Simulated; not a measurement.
**A bilayer of two HfS₂ sheets of the 1T type: two sheets slid over each other**

Aim: map the energy of a bilayer of two HfS₂ sheets of the 1T type (6 atoms in the cell) over two coordinates, and find its wells, ridges and stiffness.

Computed with an electronic-structure code (DFT PBE+D3(BJ), scalar-relativistic, plane waves, PAW, unless a step's input says otherwise).

3 further runs of the same task are left out: 3 set aside as unsound or not needed.

## 1. The starting structure

It takes space group P-3m1 (No. 164, trigonal). The conventional cell has a = 3.618 Å, b = 3.618 Å, c = 32.000 Å, α = 90.00°, β = 90.00°, γ = 120.00°. Hf (site symmetry -3m) has 6 S at 2.55 Å as nearest neighbours. S (site symmetry 3m) is surrounded by 3 Hf at 2.55 Å.

Structure file:

```
Hf S
1.0
     3.61836    0.00000    0.00000
    -1.80918    3.13359    0.00000
     0.00000    0.00000   32.00000
Hf S
1 2
Cartesian
  0.0000 0.0000 16.0000
  0.0000 2.0891 17.4555
  1.8092 1.0445 14.5445
```

This sheet was relaxed beforehand with the same method; its gap on the mesh is 1.23 eV.

## 2. Plan of the scan

Atoms count from 1 in the order of the input.

The upper layer of a bilayer is slid over the lower one; relaxed at each slide: nothing; the origin of the map has S6 above S2; the distance between the facing planes is held at 3.54 Å.

First coordinate, slide of the upper layer along the first cell vector, from S6 above S2: 6 values from 0.000 to 0.833, periodic. Second coordinate, slide of the upper layer along the second cell vector, from S6 above S2: 6 values from 0.000 to 0.833, periodic.

Nothing else is relaxed. Points are written as (first, second).

The two vectors of the plane (Å): (3.618, 0.000, 0.000); (-1.809, 3.134, 0.000).

Below, 8 of the grid's runs; all are launched alike.

## 3. Grid point (0/6, 0/6) of the map's two axes

A dipole layer in the vacuum cancels the field that periodic copies would set up if the slab's two faces differ.

Input file input.yaml:

```yaml
crystal:
  lattice:
    - [3.6183552003, 0.0, 0.0]
    - [-1.8091776001, 3.1335875233, 0.0]
    - [0.0, 0.0, 23.321828234]
  atoms:
    - { symbol: Hf, position: [0.0, 0.0, 0.2553597856] }
    - { symbol: S, position: [0.3333333333, 0.6666666667, 0.3177672883] }
    - { symbol: S, position: [0.6666666667, 0.3333333333, 0.1929522829] }
    - { symbol: Hf, position: [-0.3333333333, 0.3333333333, 0.5319639203] }
    - { symbol: S, position: [0.0, 1.0, 0.594371423] }
    - { symbol: S, position: [0.3333333333, 0.6666666667, 0.4695564176] }
basis:
  ecutwfc: 420
kpoints:
  mp_grid: { grid: [9, 9, 1] }
hamiltonian:
  xc: pbe
  dispersion: d3bj
scf:
  occupations: { method: gaussian, width: 0.05 }
output:
  forces: true
  eigenvalues: true
efield:
  axis: 3
  dipole_correction: true
  ramp_width: 0.04
```

The run is started by

```bash
$ dft run input.yaml --threads 1 --pin off --max-ram 3072MiB --backend cpu --events-out ev --progress --plain --runs-dir out
```

Output:

```text
Warning: RAYON_NUM_THREADS=1 ignored (pool sized by the plan → 1); use --threads N
Engine: dft, aarch64-unknown-linux-gnu
Pseudopotentials: kind: paw
Pseudopotential: Hf, paw, valence charge 26, recommended cutoff 420 eV (normal), Hf.paw
Pseudopotential: S, paw, valence charge 6, recommended cutoff 420 eV (normal), S.paw
Functional definition: PBE
  parameter kappa = 0.804
  parameter beta = 0.06672455060314922
  exchange = pbe_x(kappa = kappa, mu = beta*pi^2/3)
  correlation = pbe_c(beta = beta)
Crystal: 6 atoms, lattice volume = 264.433 Å³
Basis set: ecut = 420 eV, 5093 PW (Γ), exchange–correlation on 50×50×320 points (8 copies of the dense FFT grid, shifted against one another)
Bands: 46, of which v1, the nominal top of the filled ones, is band 38 counted from 1 (37 counted from 0)
Symmetry: 6 space group operations
k-points: 12 of 81 (time reversal used)
Non-local potential: Hf, projectors of the file, l = 0: 3, l = 1: 2, l = 2: 2, l = 3: 3
Non-local potential: S, projectors of the file, l = 0: 2, l = 1: 2, l = 2: 2
PAW form: soft (Blöchl's): semilocal exchange-correlation on the pseudo side does not see the compensation charge
PAW one-centre angular grid: Hf, 590 points (default); XC on 64 Gauss nodes
PAW one-centre angular grid: S, 110 points (default); XC on 64 Gauss nodes
Initial density: superposition of atomic densities (neutral atoms: chi_scale 0, normalization atom), corrected by the library's trained network
Initial wavefunctions: pseudopotential atomic-orbital guess
Functional: x = pbe(κ = 0.804, μ = 0.2195149727645171), c = pbe(β = 0.06672455060314922)
SCF iter   1: F=—  HF=-35061.952790 eV  |F-HF|=—  |Δ(HF+E_count)|=         —  Δρ=1.14e-3  dr2=5.52e-3  ethr=1.77e-3  p=0.000 e·Å  D=1.21e-6 V/Å  ΔV_dip=-0.00 eV  dr2_dipole=4.81e-8  V_vac-E_F(+/−)=5.73/5.73 eV  ⟨swp⟩=7.5  Hψ=2280  notcnv=0  defer=2
efield: sawtooth ramp at fractional position 0.8737 (placed from the atoms, in the widest stretch of the axis that holds none; the zero of the levels goes with the place), width 0.0400; the density the first Hamiltonian is built on has a dipole p = 0.000 e·Å; the dipole correction subtracts the counter field D = 1.21e-6 V/Å, which shifts the + side's vacuum level by -0.00 eV against the − side's; the planar-averaged density in the ramp window peaks in size at 6.6e-5 e/Å³
preconditioner: auto → Resta (q_TF=auto, 2.216 Å⁻¹)  ε∞=3.3  [insulator: Δε(μ)=1.142 eV  Ē_g=11.708 eV  σ=0.050 eV  W_gap=1.00  n_scr=58 (ndim 8)  ℏωp=17.7 eV  f_vac=0.500  D(μ)=0.00/eV (n_scr^D=0)  ε∞_Penn≈3.3  vacuum switching on, ρ_ref=9.9e-3 e/Å³]
SCF iter   2: F=—  HF=-35061.952085 eV  |F-HF|=—  |Δ(HF+E_count)|=   7.05e-4  Δρ=6.46e-4  dr2=1.15e-3  ethr=7.26e-6  p=-0.000 e·Å  D=-3.78e-5 V/Å  ΔV_dip=0.00 eV  dr2_dipole=8.36e-8  V_vac-E_F(+/−)=5.73/5.73 eV  ⟨swp⟩=2.9  Hψ=1276  notcnv=0  defer=12
SCF iter   3: F=—  HF=-35061.952586 eV  |F-HF|=—  |Δ(HF+E_count)|=   5.01e-4  Δρ=3.11e-4  dr2=4.21e-4  ethr=1.52e-6  p=0.000 e·Å  D=1.95e-5 V/Å  ΔV_dip=-0.00 eV  dr2_dipole=3.23e-8  V_vac-E_F(+/−)=5.75/5.75 eV  ⟨swp⟩=2.0  Hψ=693  notcnv=0  defer=12
SCF iter   4: F=—  HF=-35061.952879 eV  |F-HF|=—  |Δ(HF+E_count)|=   2.93e-4  Δρ=7.02e-5  dr2=4.46e-5  ethr=5.54e-7  p=-0.000 e·Å  D=-1.08e-5 V/Å  ΔV_dip=0.00 eV  dr2_dipole=8.68e-9  V_vac-E_F(+/−)=5.74/5.74 eV  ⟨swp⟩=2.2  Hψ=670  notcnv=0  defer=12
SCF iter   5: F=—  HF=-35061.953041 eV  |F-HF|=—  |Δ(HF+E_count)|=   1.62e-4  Δρ=3.14e-5  dr2=4.07e-6  ethr=5.86e-8  p=0.000 e·Å  D=4.16e-6 V/Å  ΔV_dip=-0.00 eV  dr2_dipole=1.75e-9  V_vac-E_F(+/−)=5.75/5.75 eV  ⟨swp⟩=2.1  Hψ=724  notcnv=0  defer=12
SCF iter   6: F=—  HF=-35061.953043 eV  |F-HF|=—  |Δ(HF+E_count)|=   2.07e-6  Δρ=1.66e-5  dr2=1.08e-6  ethr=5.36e-9  p=-0.000 e·Å  D=-7.80e-6 V/Å  ΔV_dip=0.00 eV  dr2_dipole=4.33e-9  V_vac-E_F(+/−)=5.75/5.75 eV  ⟨swp⟩=2.0  Hψ=923  notcnv=0  defer=12
SCF iter   7: F=—  HF=-35061.953043 eV  |F-HF|=—  |Δ(HF+E_count)|=   4.73e-7  Δρ=5.00e-6  dr2=9.97e-8  ethr=1.32e-10  p=0.000 e·Å  D=7.13e-6 V/Å  ΔV_dip=-0.00 eV  dr2_dipole=3.69e-9  V_vac-E_F(+/−)=5.75/5.75 eV  ⟨swp⟩=11.6  Hψ=3104  notcnv=0
SCF iter   8: F=-35061.953043 eV  HF=-35061.953043 eV  |F-HF|=1.63e-8  |Δ(HF+E_count)|=  1.24e-10  Δρ=1.63e-6  dr2=9.14e-9  ethr=1.31e-10  p=-0.000 e·Å  D=-2.11e-6 V/Å  ΔV_dip=0.00 eV  dr2_dipole=3.28e-10  V_vac-E_F(+/−)=5.75/5.75 eV  ⟨swp⟩=6.2  Hψ=2190  notcnv=0
SCF 1 converged in 8 iterations: F = -35061.953043 eV  dr2 = 9.14e-9
SCF converged after 8 iterations
Free energy (F): -35061.953043 eV
Harris-Foulkes:  -35061.953043 eV  (|F-HF|=1.63e-8)
Internal energy: -35061.953043 eV  (E = F + TS)
E sigma→0 (E₀):  -35061.953043 eV
Fermi energy:    1.995442 eV
Dipole field:    D = 0.000019 V/Å  (p = 0.000028 e·Å, saw-weighted, corrected)
Work function:   Φ+ = 5.7539 eV   Φ− = 5.7544 eV
Levels:          The Fermi level and band energies are counted from a zero that moves with the ramp; work functions are not
--- Per-component energies (eV) ---
  E_band       = -990.736855
  E_kinetic    = 1268.391499
  E_local      = -62195.745772  (includes V_loc(G=0)·N_el)
  E_nonlocal   = -2373.710525
  E_hartree    = 30180.641066
  E_xc         = -988.011503
  E_vxc        = -881.275455  (∫ρ·V_xc dr)
  E_paw        = -16254.818094  (= ΣΔE_a)
  E_vpaw       = 2830.334100  (= ΣTr[D̂ρ^β])
  E_aug_tail   = 0.000004  (compensation charges beyond the density's cutoff)
  E_efield     = 0.000000  (sawtooth field / dipole correction)
  E_vefield    = 0.000000  (∫n·V_field dr)
  E_ewald      = 15302.873109
  E_disp       = -1.572828  (pairwise vdW)
  E_smearing   = -0.000000  (= −TS)
  E_closure    = 0.000000  (closes the sum)
  Σ components = -35061.953043   (vs F -35061.953043, Δ=0.00e0)
--- Forces (eV/Å), atoms counted from 1 ---
  atom   1  Hf     0.00000000    -0.00000000     0.03872928
  atom   2  S     -0.00000000    -0.00000000    -0.00817285
  atom   3  S      0.00000000     0.00000000     0.00819404
  atom   4  Hf    -0.00000000     0.00000000    -0.03869657
  atom   5  S      0.00000000    -0.00000000    -0.00821662
  atom   6  S      0.00000000     0.00000000     0.00814942
  max |Σ_I F_I| component: 1.33e-5 eV/Å
--- Band table (eV; the first three rows and the last of 12) ---
  k-point 0: bands = ["-60.5135", "-60.5135", "-29.1972", "-29.1971", "-29.0851", "-29.0851", "-29.0850", "-29.0850", "-11.5106", "-11.4573", "-10.6754", "-10.6564", "-10.4725", "-10.4725", "-10.4523", "-10.4523", "-10.4522", "-10.4522", "-10.4438", "-10.4438", "-10.4437", "-10.4437", "-10.4323", "-10.4322", "-9.9127", "-9.8396", "-2.9218", "-2.5618", "-1.2229", "-1.2229", "-1.2087", "-1.2087", "0.1721", "0.8217", "1.3758", "1.3758", "1.4223", "1.4223", "3.4624", "3.4624", "3.4636", "3.4636", "4.0560", "4.3262", "6.7316", "7.0333"]
  k-point 1: bands = ["-60.5127", "-60.5127", "-29.1926", "-29.1925", "-29.1089", "-29.1089", "-29.0904", "-29.0904", "-11.3759", "-11.3221", "-10.6619", "-10.6439", "-10.4712", "-10.4712", "-10.4506", "-10.4506", "-10.4465", "-10.4463", "-10.4441", "-10.4441", "-10.4434", "-10.4431", "-10.4350", "-10.4350", "-9.9303", "-9.8607", "-2.7652", "-2.4078", "-1.5514", "-1.4635", "-1.1514", "-1.1355", "0.4775", "0.5390", "0.5938", "1.0433", "1.0516", "1.0938", "3.4435", "3.4647", "3.8734", "3.8838", "4.3242", "4.6178", "6.4057", "6.5852"]
  k-point 2: bands = ["-60.5107", "-60.5107", "-29.1814", "-29.1814", "-29.1680", "-29.1679", "-29.1039", "-29.1039", "-11.0352", "-10.9828", "-10.6238", "-10.6084", "-10.4680", "-10.4680", "-10.4493", "-10.4493", "-10.4467", "-10.4467", "-10.4456", "-10.4456", "-10.4410", "-10.4409", "-10.4074", "-10.4027", "-9.9740", "-9.9128", "-2.4172", "-2.1278", "-1.9208", "-1.7746", "-1.0119", "-0.9913", "-0.8178", "-0.7217", "0.5679", "0.6078", "0.6703", "1.1136", "3.1027", "3.1694", "4.5791", "4.5987", "4.8341", "5.1056", "6.2133", "6.5533"]
  k-point 11: bands = ["-60.5059", "-60.5059", "-29.2232", "-29.2231", "-29.2231", "-29.2231", "-29.1526", "-29.1526", "-10.5584", "-10.5442", "-10.5442", "-10.5402", "-10.4602", "-10.4602", "-10.4589", "-10.4588", "-10.4519", "-10.4519", "-10.4518", "-10.4518", "-10.4361", "-10.4361", "-9.9647", "-9.8953", "-9.8953", "-9.8664", "-2.3616", "-2.3615", "-2.0692", "-2.0692", "-2.0647", "-2.0456", "-0.8833", "-0.4960", "-0.4960", "-0.4174", "-0.4174", "-0.1541", "4.2232", "4.2232", "4.8939", "5.0157", "5.0157", "5.1596", "7.2882", "7.2883"]
```

It took 17 s on 1 thread of Arm Neoverse V1, shared host; peak memory 0.45 GiB.

Read from this run: gap on the mesh 1.15 eV; ionisation potential 6.33 eV; electron affinity 5.18 eV.

## 4. A run with other settings

Changes to input.yaml since step 3:

```diff
@@ -6,3 +6,3 @@
   atoms:
-    - { symbol: Hf, position: [0.0, 0.0, 0.2553597856] }
+    - { symbol: Hf, position: [0.0, 0.0, 0.2553597856], spin: 2.0 }
     - { symbol: S, position: [0.3333333333, 0.6666666667, 0.3177672883] }
@@ -21,2 +21,3 @@
   occupations: { method: gaussian, width: 0.05 }
+  max_iter: 100
 output:
```

The run is started by

```bash
$ dft run input.yaml --threads 1 --pin off --max-ram 3072MiB --backend cpu --events-out ev --progress --plain --runs-dir out
```

Output:

```text
Error: inconsistent input (magnetization.spin_polarized): false but per-atom `spin:`, `per_species`, `initial_magnetization`, `magnetic_field`, or `spin_locking` is set
```

Run time: 0.02 s. Hardware: 1 thread of Arm Neoverse V1, shared host; peak memory 0.03 GiB.

## 5. What went wrong

Nothing was computed: the input was turned down at the start. It says: «inconsistent input (magnetization.spin_polarized): false but per-atom `spin:`, `per_species`, `initial_magnetization`, `magnetic_field`, or `spin_locking` is set»

The atoms carry spins in the input while the run has one spin channel.

What to do: make the spin settings agree.

(Part 1 of 4 ends here.)
